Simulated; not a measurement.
# KTiPb3: one candidate structure, part 3 of 3

Aim: relax KTiPb3 from this start, hexagonal perovskite (2H) type (P6_3/mmc, No. 194), and see where it ends.

DFT PBE, scalar-relativistic, plane waves, PAW. Earlier steps stand in the parts before.

### 4 Full relaxation

Contents of input.yaml:

```yaml
crystal:
  lattice:
    - [8.5285476127, 0.0, 0.0]
    - [-4.2642738063, 7.38593889, 0.0]
    - [0.0, 0.0, 5.195507745]
  atoms:
    - { symbol: K, position: [0.0, 0.0, 0.5] }
    - { symbol: K, position: [0.0, 0.0, 0.0] }
    - { symbol: Ti, position: [0.3333333333, 0.6666666667, 0.75] }
    - { symbol: Ti, position: [0.6666666667, 0.3333333333, 0.25] }
    - { symbol: Pb, position: [0.2126243143, 0.4252486286, 0.25] }
    - { symbol: Pb, position: [0.7873756857, 0.2126243143, 0.75] }
    - { symbol: Pb, position: [0.7873756857, 0.5747513714, 0.75] }
    - { symbol: Pb, position: [0.2126243143, 0.7873756857, 0.25] }
    - { symbol: Pb, position: [0.5747513714, 0.7873756857, 0.25] }
    - { symbol: Pb, position: [0.4252486286, 0.2126243143, 0.75] }
basis:
  ecutwfc: 420
kpoints:
  mp_grid: { grid: [6, 6, 8] }
hamiltonian:
  xc: pbe
scf:
  occupations: { method: gaussian, width: 0.1 }
output:
  forces: true
  stress: true
  eigenvalues: true
relax:
  adjacent_minimum: "off"
  f_tol: 0.01
  max_steps: 80
  cell: { stress_tol: 0.05 }
```

The run is started by

```console
$ dft run input.yaml --threads 1 --pin off --max-ram 2560MiB --backend cpu --events-out ev --progress --plain --runs-dir out
```

Log:

```text
Warning: RAYON_NUM_THREADS=1 ignored (pool sized by the plan → 1); use --threads N
Engine: dft, x86_64-unknown-linux-gnu
Pseudopotentials: kind: paw
Pseudopotential: K, paw, valence charge 9, recommended cutoff 420 eV (normal), K.paw
Pseudopotential: Ti, paw, valence charge 12, recommended cutoff 420 eV (normal), Ti.paw
Pseudopotential: Pb, paw, valence charge 14, recommended cutoff 420 eV (normal), Pb.paw
Functional definition: PBE
  parameter kappa = 0.804
  parameter beta = 0.06672455060314922
  exchange = pbe_x(kappa = kappa, mu = beta*pi^2/3)
  correlation = pbe_c(beta = beta)
Crystal: 10 atoms, lattice volume = 327.272 Å³
Basis set: ecut = 420 eV, 6443 PW (Γ), exchange–correlation on 120×120×72 points (8 copies of the dense FFT grid, shifted against one another)
Bands: 76, of which v1, the nominal top of the filled ones, is band 63 counted from 1 (62 counted from 0)
Symmetry: 24 space group operations
Space group: P63/mmc (ITA 194), of the structure as read, at distance tolerance 6.9e-5 Å
k-points: 35 of 288
Non-local potential: K, projectors of the file, l = 0: 3, l = 1: 2, l = 2: 2
Non-local potential: Ti, projectors of the file, l = 0: 3, l = 1: 2, l = 2: 3, l = 3: 1
Non-local potential: Pb, projectors of the file, l = 0: 2, l = 1: 2, l = 2: 2, l = 3: 2
PAW form: soft (Blöchl's): semilocal exchange-correlation on the pseudo side does not see the compensation charge
PAW one-centre angular grid: K, 110 points (default); XC on 64 Gauss nodes
PAW one-centre angular grid: Ti, 590 points (default); XC on 64 Gauss nodes
PAW one-centre angular grid: Pb, 590 points (default); XC on 64 Gauss nodes
Initial density: superposition of atomic densities (neutral atoms: chi_scale 0, normalization atom), corrected by the library's trained network
Initial wavefunctions: pseudopotential atomic-orbital guess
Functional: x = pbe(κ = 0.804, μ = 0.2195149727645171), c = pbe(β = 0.06672455060314922)
SCF iter   1: F=—  HF=-79507.981240 eV  |F-HF|=—  |Δ(HF+E_count)|=         —  Δρ=3.20e-3  dr2=3.71e-2  ethr=1.77e-3  ⟨swp⟩=8.7  Hψ=11930  notcnv=0
preconditioner: auto → Kerker (q_TF=auto, 2.327 Å⁻¹)  [metal: Δε(μ)=0.003 eV  Ē_g=13.507 eV  σ=0.100 eV  W_gap=0.02  n_scr=68 (ndim 8)  ℏωp=21.1 eV  f_vac=0.000  D(μ)=8.78/eV (n_scr^D=56)]
SCF iter   2: F=—  HF=-79507.985756 eV  |F-HF|=—  |Δ(HF+E_count)|=   4.52e-3  Δρ=1.88e-3  dr2=1.81e-2  ethr=2.94e-5  ⟨swp⟩=2.2  Hψ=4339  notcnv=0
SCF iter   3: F=—  HF=-79507.984986 eV  |F-HF|=—  |Δ(HF+E_count)|=   7.70e-4  Δρ=4.06e-4  dr2=3.11e-3  ethr=1.44e-5  ⟨swp⟩=2.0  Hψ=2961  notcnv=0
SCF iter   4: F=—  HF=-79507.984250 eV  |F-HF|=—  |Δ(HF+E_count)|=   7.36e-4  Δρ=2.14e-4  dr2=4.69e-4  ethr=2.47e-6  ⟨swp⟩=2.0  Hψ=2987  notcnv=0
SCF iter   5: F=—  HF=-79507.984132 eV  |F-HF|=—  |Δ(HF+E_count)|=   1.18e-4  Δρ=8.58e-5  dr2=3.13e-5  ethr=3.72e-7  ⟨swp⟩=2.0  Hψ=4180  notcnv=0
SCF iter   6: F=—  HF=-79507.983460 eV  |F-HF|=—  |Δ(HF+E_count)|=   6.72e-4  Δρ=2.91e-5  dr2=3.44e-6  ethr=2.49e-8  ⟨swp⟩=2.0  Hψ=4535  notcnv=0
SCF iter   7: F=—  HF=-79507.983460 eV  |F-HF|=—  |Δ(HF+E_count)|=   9.35e-7  Δρ=8.06e-6  dr2=2.62e-7  ethr=2.73e-9  ⟨swp⟩=2.0  Hψ=4020  notcnv=0
SCF iter   8: F=-79507.983461 eV  HF=-79507.983461 eV  |F-HF|=3.62e-9  |Δ(HF+E_count)|=   7.92e-8  Δρ=2.72e-6  dr2=3.39e-8  ethr=7.94e-11  ⟨swp⟩=11.7  Hψ=12228  notcnv=0
SCF 1 converged in 8 iterations: F = -79507.983461 eV  dr2 = 3.39e-8
relax step   1: F+E_penalty+E_count = -79507.98346055 eV  Δ(F+E_penalty+E_count) = +0.000e0 eV  max|allowed force component| = 1.038e-2 eV/Å  Δτ_max = 0.0000 Å  P = +0.110 GPa  Ω = 327.272 Å³  (8 SCF iters, dr2 threshold 1.00e-7 eV, accepted)
Crystal: 10 atoms, lattice volume = 328.923 Å³
Basis set: ecut = 420 eV, 6467 PW (Γ), exchange–correlation on 120×120×72 points (8 copies of the dense FFT grid, shifted against one another)
Initial density: handed on by an earlier stage of this run
Initial wavefunctions: those handed on with the density
iter 1 solved again at ethr=1.20e-6 eV; its pass at ethr=3.10e-3 eV (dr2=1.51e-3 eV) is discarded
SCF iter   1: F=—  HF=-79507.986840 eV  |F-HF|=—  |Δ(HF+E_count)|=         —  Δρ=4.52e-4  dr2=1.20e-3  ethr=1.20e-6  ⟨swp⟩=3.0  Hψ=12878  notcnv=0
preconditioner: auto → Kerker (q_TF=auto, 2.325 Å⁻¹)  [metal: Δε(μ)=0.005 eV  Ē_g=13.496 eV  σ=0.100 eV  W_gap=0.03  n_scr=68 (ndim 8)  ℏωp=21.1 eV  f_vac=0.000  D(μ)=9.02/eV (n_scr^D=56)]
SCF iter   2: F=—  HF=-79507.986728 eV  |F-HF|=—  |Δ(HF+E_count)|=   1.12e-4  Δρ=2.27e-4  dr2=4.42e-4  ethr=9.51e-7  ⟨swp⟩=1.0  Hψ=2661  notcnv=0
SCF iter   3: F=—  HF=-79507.986663 eV  |F-HF|=—  |Δ(HF+E_count)|=   6.48e-5  Δρ=6.81e-5  dr2=8.96e-5  ethr=3.51e-7  ⟨swp⟩=2.0  Hψ=3026  notcnv=0
SCF iter   4: F=—  HF=-79507.985954 eV  |F-HF|=—  |Δ(HF+E_count)|=   7.09e-4  Δρ=2.95e-5  dr2=1.42e-5  ethr=7.11e-8  ⟨swp⟩=2.0  Hψ=4492  notcnv=0
SCF iter   5: F=—  HF=-79507.985951 eV  |F-HF|=—  |Δ(HF+E_count)|=   3.02e-6  Δρ=1.10e-5  dr2=9.49e-7  ethr=1.13e-8  ⟨swp⟩=2.0  Hψ=3062  notcnv=0
SCF iter   6: F=-79507.985951 eV  HF=-79507.985951 eV  |F-HF|=4.24e-8  |Δ(HF+E_count)|=   1.18e-7  Δρ=3.83e-6  dr2=1.13e-7  ethr=1.14e-10  ⟨swp⟩=5.6  Hψ=11651  notcnv=0
SCF 2 converged in 6 iterations: F = -79507.985951 eV  dr2 = 1.13e-7
relax step   2: F+E_penalty+E_count = -79507.98595129 eV  Δ(F+E_penalty+E_count) = -2.491e-3 eV  max|allowed force component| = 2.700e-2 eV/Å  Δτ_max = 0.0005 Å  P = -0.030 GPa  Ω = 328.923 Å³  energy of the carried Pulay correction = -1.429e-4 eV  (6 SCF iters, dr2 threshold 1.44e-7 eV, accepted)
Crystal: 10 atoms, lattice volume = 329.392 Å³
Basis set: ecut = 420 eV, 6479 PW (Γ), exchange–correlation on 120×120×72 points (8 copies of the dense FFT grid, shifted against one another)
iter 1 solved again at ethr=2.07e-7 eV; its pass at ethr=3.10e-3 eV (dr2=2.61e-4 eV) is discarded
SCF iter   1: F=—  HF=-79507.987059 eV  |F-HF|=—  |Δ(HF+E_count)|=         —  Δρ=3.05e-4  dr2=2.56e-4  ethr=2.07e-7  ⟨swp⟩=3.3  Hψ=13372  notcnv=0
preconditioner: auto → Kerker (q_TF=auto, 2.325 Å⁻¹)  [metal: Δε(μ)=0.009 eV  Ē_g=13.497 eV  σ=0.100 eV  W_gap=0.05  n_scr=68 (ndim 8)  ℏωp=21.1 eV  f_vac=0.000  D(μ)=8.96/eV (n_scr^D=56)]
SCF iter   2: F=—  HF=-79507.987024 eV  |F-HF|=—  |Δ(HF+E_count)|=   3.46e-5  Δρ=1.52e-4  dr2=9.51e-5  ethr=2.03e-7  ⟨swp⟩=1.0  Hψ=2660  notcnv=0
SCF iter   3: F=—  HF=-79507.986544 eV  |F-HF|=—  |Δ(HF+E_count)|=   4.81e-4  Δρ=3.90e-5  dr2=2.45e-5  ethr=7.55e-8  ⟨swp⟩=2.0  Hψ=4335  notcnv=0
SCF iter   4: F=—  HF=-79507.986315 eV  |F-HF|=—  |Δ(HF+E_count)|=   2.28e-4  Δρ=1.83e-5  dr2=4.32e-6  ethr=1.94e-8  ⟨swp⟩=2.0  Hψ=3044  notcnv=0
SCF iter   5: F=—  HF=-79507.986314 eV  |F-HF|=—  |Δ(HF+E_count)|=   8.91e-7  Δρ=5.83e-6  dr2=3.00e-7  ethr=3.43e-9  ⟨swp⟩=2.0  Hψ=3081  notcnv=0
SCF iter   6: F=-79507.986314 eV  HF=-79507.986314 eV  |F-HF|=1.42e-8  |Δ(HF+E_count)|=   4.13e-8  Δρ=1.99e-6  dr2=3.19e-8  ethr=3.62e-11  ⟨swp⟩=4.7  Hψ=11303  notcnv=0
SCF 3 converged in 6 iterations: F = -79507.986314 eV  dr2 = 3.19e-8
relax step   3: F+E_penalty+E_count = -79507.98631444 eV  Δ(F+E_penalty+E_count) = -3.631e-4 eV  max|allowed force component| = 1.540e-2 eV/Å  Δτ_max = 0.0052 Å  P = +0.008 GPa  Ω = 329.392 Å³  energy of the carried Pulay correction = -1.833e-4 eV  (6 SCF iters, dr2 threshold 4.56e-8 eV, accepted)
Crystal: 10 atoms, lattice volume = 329.157 Å³
iter 1 solved again at ethr=2.50e-8 eV; its pass at ethr=3.10e-3 eV (dr2=3.14e-5 eV) is discarded
SCF iter   1: F=—  HF=-79507.987101 eV  |F-HF|=—  |Δ(HF+E_count)|=         —  Δρ=9.55e-5  dr2=3.71e-5  ethr=2.50e-8  ⟨swp⟩=3.0  Hψ=12485  notcnv=0
preconditioner: auto → Kerker (q_TF=auto, 2.325 Å⁻¹)  [metal: Δε(μ)=0.013 eV  Ē_g=13.494 eV  σ=0.100 eV  W_gap=0.07  n_scr=68 (ndim 8)  ℏωp=21.1 eV  f_vac=0.000  D(μ)=9.02/eV (n_scr^D=56)]
SCF iter   2: F=—  HF=-79507.986637 eV  |F-HF|=—  |Δ(HF+E_count)|=   4.63e-4  Δρ=5.18e-5  dr2=1.40e-5  ethr=2.50e-8  ⟨swp⟩=2.0  Hψ=3979  notcnv=0
SCF iter   3: F=—  HF=-79507.986412 eV  |F-HF|=—  |Δ(HF+E_count)|=   2.25e-4  Δρ=1.11e-5  dr2=2.95e-6  ethr=1.11e-8  ⟨swp⟩=2.0  Hψ=3000  notcnv=0
SCF iter   4: F=—  HF=-79507.986411 eV  |F-HF|=—  |Δ(HF+E_count)|=   6.41e-7  Δρ=6.33e-6  dr2=5.81e-7  ethr=2.34e-9  ⟨swp⟩=2.0  Hψ=3039  notcnv=0
SCF iter   5: F=—  HF=-79507.986411 eV  |F-HF|=—  |Δ(HF+E_count)|=   1.35e-7  Δρ=2.53e-6  dr2=4.10e-8  ethr=4.61e-10  ⟨swp⟩=2.0  Hψ=3109  notcnv=0
SCF iter   6: F=-79507.986411 eV  HF=-79507.986411 eV  |F-HF|=7.28e-10  |Δ(HF+E_count)|=   1.31e-9  Δρ=7.85e-7  dr2=3.10e-9  ethr=1.18e-11  ⟨swp⟩=5.6  Hψ=9553  notcnv=0
SCF 4 converged in 6 iterations: F = -79507.986411 eV  dr2 = 3.10e-9
relax step   4: F+E_penalty+E_count = -79507.98641119 eV  Δ(F+E_penalty+E_count) = -9.675e-5 eV  max|allowed force component| = 6.600e-4 eV/Å  Δτ_max = 0.0018 Å  P = +0.004 GPa  Ω = 329.157 Å³  energy of the carried Pulay correction = -1.631e-4 eV  (6 SCF iters, dr2 threshold 1.48e-8 eV, accepted)
Initial wavefunctions: pseudopotential atomic-orbital guess (no wavefunctions were taken with the density)
iter 1 solved again at ethr=1.07e-7 eV; its pass at ethr=3.10e-3 eV (dr2=1.34e-4 eV) is discarded
SCF iter   1: F=—  HF=-79507.987196 eV  |F-HF|=—  |Δ(HF+E_count)|=         —  Δρ=3.95e-5  dr2=1.74e-7  ethr=1.07e-7  ⟨swp⟩=3.5  Hψ=19534  notcnv=0
preconditioner: auto → Kerker (q_TF=auto, 2.325 Å⁻¹)  [metal: Δε(μ)=0.013 eV  Ē_g=13.495 eV  σ=0.100 eV  W_gap=0.07  n_scr=68 (ndim 8)  ℏωp=21.1 eV  f_vac=0.000  D(μ)=9.01/eV (n_scr^D=56)]
SCF iter   2: F=—  HF=-79507.986565 eV  |F-HF|=—  |Δ(HF+E_count)|=   6.31e-4  Δρ=2.00e-5  dr2=4.36e-8  ethr=1.38e-10  ⟨swp⟩=3.1  Hψ=6366  notcnv=0
SCF iter   3: F=—  HF=-79507.986584 eV  |F-HF|=—  |Δ(HF+E_count)|=   1.92e-5  Δρ=3.92e-6  dr2=2.69e-9  ethr=3.46e-11  ⟨swp⟩=2.0  Hψ=4576  notcnv=0
SCF iter   4: F=—  HF=-79507.986585 eV  |F-HF|=—  |Δ(HF+E_count)|=   7.51e-7  Δρ=2.81e-7  dr2=4.61e-10  ethr=2.13e-12  ⟨swp⟩=2.0  Hψ=4294  notcnv=0
SCF iter   5: F=—  HF=-79507.986585 eV  |F-HF|=—  |Δ(HF+E_count)|=  4.80e-10  Δρ=1.00e-7  dr2=1.04e-10  ethr=1.00e-12  ⟨swp⟩=2.0  Hψ=2788  notcnv=0
SCF iter   6: F=-79507.986585 eV  HF=-79507.986585 eV  |F-HF|=2.91e-11  |Δ(HF+E_count)|=  1.46e-11  Δρ=4.76e-8  dr2=1.81e-11  ethr=1.00e-12  ⟨swp⟩=6.2  Hψ=9377  notcnv=0
SCF 5 converged in 6 iterations: F = -79507.986585 eV  dr2 = 1.81e-11
relax step   5: F+E_penalty+E_count = -79507.98658472 eV  Δ(F+E_penalty+E_count) = -1.735e-4 eV  max|allowed force component| = 6.652e-4 eV/Å  Δτ_max = 0.0000 Å  P = +0.004 GPa  Ω = 329.157 Å³  stress off target by 7.27e-3 GPa  SCF on the basis re-selected at this cell (its energy is not comparable with the rows above)  (6 SCF iters)
basis re-selected at this cell: Δ(F+E_penalty+E_count) = -1.735e-4 eV, ΔP = -0.000 GPa vs the last step (what re-selecting the basis moved, of the pressure what is left beyond the Pulay correction that the steps carried, after the strain that the cell walked since its last selection, with what the two solves' SCF thresholds leave and, on support functions, any second-order correction that the steps lacked; it is no measure of the basis error at this ecutwfc). This SCF's stress stands 7.27e-3 GPa from its target on what of the cell is left free (relax.cell.stress_tol is 5.00e-2 GPa) and its largest allowed force component is 6.65e-4 eV/Å (relax.f_tol is 1.00e-2 eV/Å): within both
SCF converged after 6 iterations
Free energy (F): -79507.986585 eV
Harris-Foulkes:  -79507.986585 eV  (|F-HF|=2.91e-11)
Internal energy: -79507.941516 eV  (E = F + TS)
E sigma→0 (E₀):  -79507.964051 eV
Entropy (-TS):   -0.045068 eV (-4.507 meV/atom)
Fermi energy:    8.076608 eV
--- Per-component energies (eV) ---
  E_band       = -1066.111963
  E_kinetic    = 2786.225814
  E_local      = -10800.155944  (includes V_loc(G=0)·N_el)
  E_nonlocal   = 2144.717167
  E_hartree    = 4294.439269
  E_xc         = -1781.410154
  E_vxc        = -1358.190349  (∫ρ·V_xc dr)
  E_paw        = -66104.102358  (= ΣΔE_a)
  E_vpaw       = -2427.587721  (= ΣTr[D̂ρ^β])
  E_aug_tail   = 0.000566  (compensation charges beyond the density's cutoff)
  E_ewald      = -10047.655877
  E_smearing   = -0.045068  (= −TS)
  E_closure    = 0.000000  (closes the sum)
  Σ components = -79507.986585   (vs F -79507.986585, Δ=0.00e0)
--- Forces (eV/Å), atoms counted from 1 ---
  atom   1  K     -0.00000000     0.00000000     0.00000000
  atom   2  K      0.00000000     0.00000000     0.00000000
  atom   3  Ti    -0.00000000     0.00000000     0.00000000
  atom   4  Ti     0.00000000    -0.00000000     0.00000000
  atom   5  Pb     0.00000000     0.00066522     0.00000000
  atom   6  Pb    -0.00057610     0.00033261    -0.00000000
  atom   7  Pb    -0.00000000    -0.00066522    -0.00000000
  atom   8  Pb     0.00057610    -0.00033261     0.00000000
  atom   9  Pb    -0.00057610    -0.00033261     0.00000000
  atom  10  Pb     0.00057610     0.00033261    -0.00000000
  max |Σ_I F_I| component: 2.98e-18 eV/Å
--- Stress (GPa, compression-positive) ---
        0.001963      -0.000000       0.000000
       -0.000000       0.001963       0.000000
        0.000000       0.000000       0.007271
  P = ⅓ Tr σ = 0.0037 GPa (0.037 kbar)
--- Band table (eV; the first three rows and the last of 35) ---
  k-point 0: bands = ["-49.6884", "-49.6884", "-26.0314", "-26.0314", "-26.0313", "-26.0313", "-25.7452", "-25.7452", "-24.6167", "-23.7945", "-9.8166", "-8.8445", "-8.8065", "-8.7737", "-8.7737", "-8.7687", "-8.7687", "-8.6505", "-8.6205", "-8.5697", "-8.5535", "-8.5535", "-8.5433", "-8.5416", "-8.5416", "-8.5405", "-8.5405", "-8.5094", "-8.5094", "-8.4675", "-8.4457", "-8.4457", "-8.4269", "-8.4269", "-8.4046", "-8.4026", "-8.4026", "-8.3882", "-8.3882", "-8.3703", "-8.3434", "-7.8940", "-7.8940", "-7.2395", "-7.2395", "-6.0968", "-2.1161", "-1.2277", "0.5239", "0.5239", "0.7020", "0.7020", "4.7541", "6.4039", "6.7084", "6.7084", "6.9183", "7.3802", "7.3802", "7.3876", "7.3876", "7.6086", "7.6086", "8.0859", "8.3278", "8.3840", "8.3840", "8.4946", "8.6117", "8.6117", "9.4729", "10.0186", "10.0186", "10.5170", "10.5170", "10.6512"]
  k-point 1: bands = ["-49.6884", "-49.6884", "-26.0313", "-26.0313", "-26.0313", "-26.0313", "-25.7453", "-25.7453", "-24.5886", "-23.8297", "-9.6964", "-8.8438", "-8.8050", "-8.7734", "-8.7734", "-8.7687", "-8.7687", "-8.6512", "-8.6237", "-8.5675", "-8.5526", "-8.5526", "-8.5432", "-8.5408", "-8.5408", "-8.5396", "-8.5396", "-8.5102", "-8.5102", "-8.4658", "-8.4456", "-8.4456", "-8.4282", "-8.4282", "-8.4088", "-8.4017", "-8.4017", "-8.3883", "-8.3883", "-8.3676", "-8.3439", "-7.8717", "-7.8717", "-7.2671", "-7.2671", "-6.2675", "-2.0607", "-1.2252", "0.5451", "0.5451", "0.7109", "0.7109", "4.8338", "5.7885", "6.6196", "6.6196", "6.9143", "6.9143", "7.3191", "7.4274", "7.4274", "7.4594", "8.1427", "8.1427", "8.3206", "8.3206", "8.4921", "8.5701", "8.5989", "8.5989", "9.5648", "10.1167", "10.1167", "10.2057", "10.2057", "10.5786"]
  k-point 2: bands = ["-49.6884", "-49.6884", "-26.0313", "-26.0313", "-26.0312", "-26.0312", "-25.7455", "-25.7455", "-24.5076", "-23.9279", "-9.3544", "-8.8421", "-8.7959", "-8.7724", "-8.7724", "-8.7687", "-8.7687", "-8.6522", "-8.6317", "-8.5619", "-8.5502", "-8.5502", "-8.5437", "-8.5411", "-8.5411", "-8.5349", "-8.5349", "-8.5126", "-8.5126", "-8.4607", "-8.4448", "-8.4448", "-8.4315", "-8.4315", "-8.4186", "-8.3991", "-8.3991", "-8.3888", "-8.3888", "-8.3621", "-8.3454", "-7.8070", "-7.8070", "-7.3445", "-7.3445", "-6.7332", "-1.9068", "-1.2379", "0.6005", "0.6005", "0.7298", "0.7298", "5.0177", "5.1274", "6.3997", "6.3997", "6.4708", "6.4708", "6.6028", "7.4367", "7.5612", "7.5612", "8.2286", "8.2286", "8.4492", "8.4492", "8.5641", "8.5815", "8.8576", "8.8576", "9.4441", "9.4441", "9.8381", "10.3738", "10.3738", "10.6454"]
  k-point 34: bands = ["-49.6884", "-49.6884", "-26.0312", "-26.0312", "-26.0312", "-26.0312", "-25.7458", "-25.7458", "-24.2297", "-24.2297", "-8.8483", "-8.8483", "-8.7653", "-8.7653", "-8.7652", "-8.7652", "-8.6597", "-8.6597", "-8.5533", "-8.5533", "-8.5379", "-8.5379", "-8.5374", "-8.5374", "-8.5206", "-8.5206", "-8.5188", "-8.5188", "-8.4499", "-8.4499", "-8.4380", "-8.4380", "-8.4372", "-8.4372", "-8.4052", "-8.4052", "-8.3957", "-8.3957", "-8.3566", "-8.3566", "-8.0737", "-8.0737", "-7.5881", "-7.5881", "-7.5868", "-7.5868", "-1.4224", "-1.4224", "0.5934", "0.5934", "0.6924", "0.6924", "4.9103", "4.9103", "6.2125", "6.2125", "6.6545", "6.6545", "7.2293", "7.2293", "7.4197", "7.4197", "7.6418", "7.6418", "8.2805", "8.2805", "8.3318", "8.3318", "8.6443", "8.6443", "9.3328", "9.3328", "9.4815", "9.4815", "10.7493", "10.7493"]
--- Relaxed structure (4 steps of the walk, 4 accepted, 1 SCFs on fresh bases) ---
  F+E_penalty+E_count = -79507.98658472 eV   max|allowed force component| = 6.652e-4 eV/Å   (the final SCF, on the basis selected at the relaxed cell)
  cell:  # Å, volume = 329.1571 Å³
    - [8.572655883971203, -2.9016659767677308e-11, 0.0]
    - [-4.286327941960471, 7.424137773435712, 0.0]
    - [0.0, 0.0, 5.171800970517208]
  atoms:
    - { symbol: K, position: [-4.3740931421845734e-20, -1.2477382501394412e-20, 0.49999999999999994] }
    - { symbol: K, position: [-4.374093142184573e-20, -1.247738250139439e-20, 1.235637938846107e-35] }
    - { symbol: Ti, position: [0.3333333333333333, 0.6666666666666666, 0.7499999999999999] }
    - { symbol: Ti, position: [0.6666666666666667, 0.33333333333333326, 0.24999999999999997] }
    - { symbol: Pb, position: [0.2128843983038882, 0.4257687966077764, 0.24999999999999997] }
    - { symbol: Pb, position: [0.7871156016961117, 0.21288439830388817, 0.7499999999999999] }
    - { symbol: Pb, position: [0.7871156016961117, 0.5742312033922236, 0.7499999999999999] }
    - { symbol: Pb, position: [0.21288439830388814, 0.7871156016961116, 0.24999999999999997] }
    - { symbol: Pb, position: [0.5742312033922237, 0.7871156016961117, 0.24999999999999997] }
    - { symbol: Pb, position: [0.4257687966077764, 0.21288439830388817, 0.7499999999999999] }
```

It took 3.2 min on 1 thread of Oxide Virtual Turin-like (Zen 5), shared host; peak memory 1 GiB.

Relaxation path:

| step | E - E(step 1) (eV/cell) | largest force component (eV/Å) | pressure (GPa) | volume (Å³) |
| --- | --- | --- | --- | --- |
| 1 | 0.0000 | 0.0104 | 0.11 | 327.27 |
| 2 | -0.0025 | 0.0270 | -0.03 | 328.92 |
| 3 | -0.0029 | 0.0154 | 0.01 | 329.39 |
| 4 | -0.0030 | 0.0007 | 0.00 | 329.16 |
| 5 | -0.0031 | 0.0007 | 0.00 | 329.16 |

Step 1 is the start. Step 5 repeats the geometry before it on a plane-wave basis chosen anew for that cell, so its energy need not be comparable with the rows above.

|  | before | after | change |
| --- | --- | --- | --- |
| a (Å) | 8.529 | 8.573 | +0.5 % |
| b (Å) | 8.529 | 8.573 | +0.5 % |
| c (Å) | 5.196 | 5.172 | -0.5 % |
| volume (Å³/atom) | 32.73 | 32.92 | +0.6 % |
| shortest distance (Å) | 2.598 | 2.586 | -0.5 % |
| space group (0.01 Å) | P6_3/mmc | P6_3/mmc | same |

Forces and stress were held to the start's 24 operations: a distortion of lower symmetry was not tested.

### 5 Results

The summary covers parts 1 to 3. Changes of volume or cell count from the first structure of part 1.

Formation energies count from the elements, computed with the same settings in runs not shown here.

| quantity | value |
| --- | --- |
| cell | a = 8.573 Å, b = 8.573 Å, c = 5.172 Å, α = 90.00°, β = 90.00°, γ = 120.00° |
| space group | P6_3/mmc (No. 194) |
| volume | 32.92 Å³/atom |
| gap on the mesh | none (metal) |
| formation energy from the elements | +0.541 eV/atom |

The space group stayed P6_3/mmc, and from the first guess the volume went from 29.21 to 32.92 Å³/atom. The formation energy of +0.54 eV/atom is positive, so the elements lie lower than this structure; another structure of the compound can lie lower. The runs treat Pb without spin-orbit coupling.
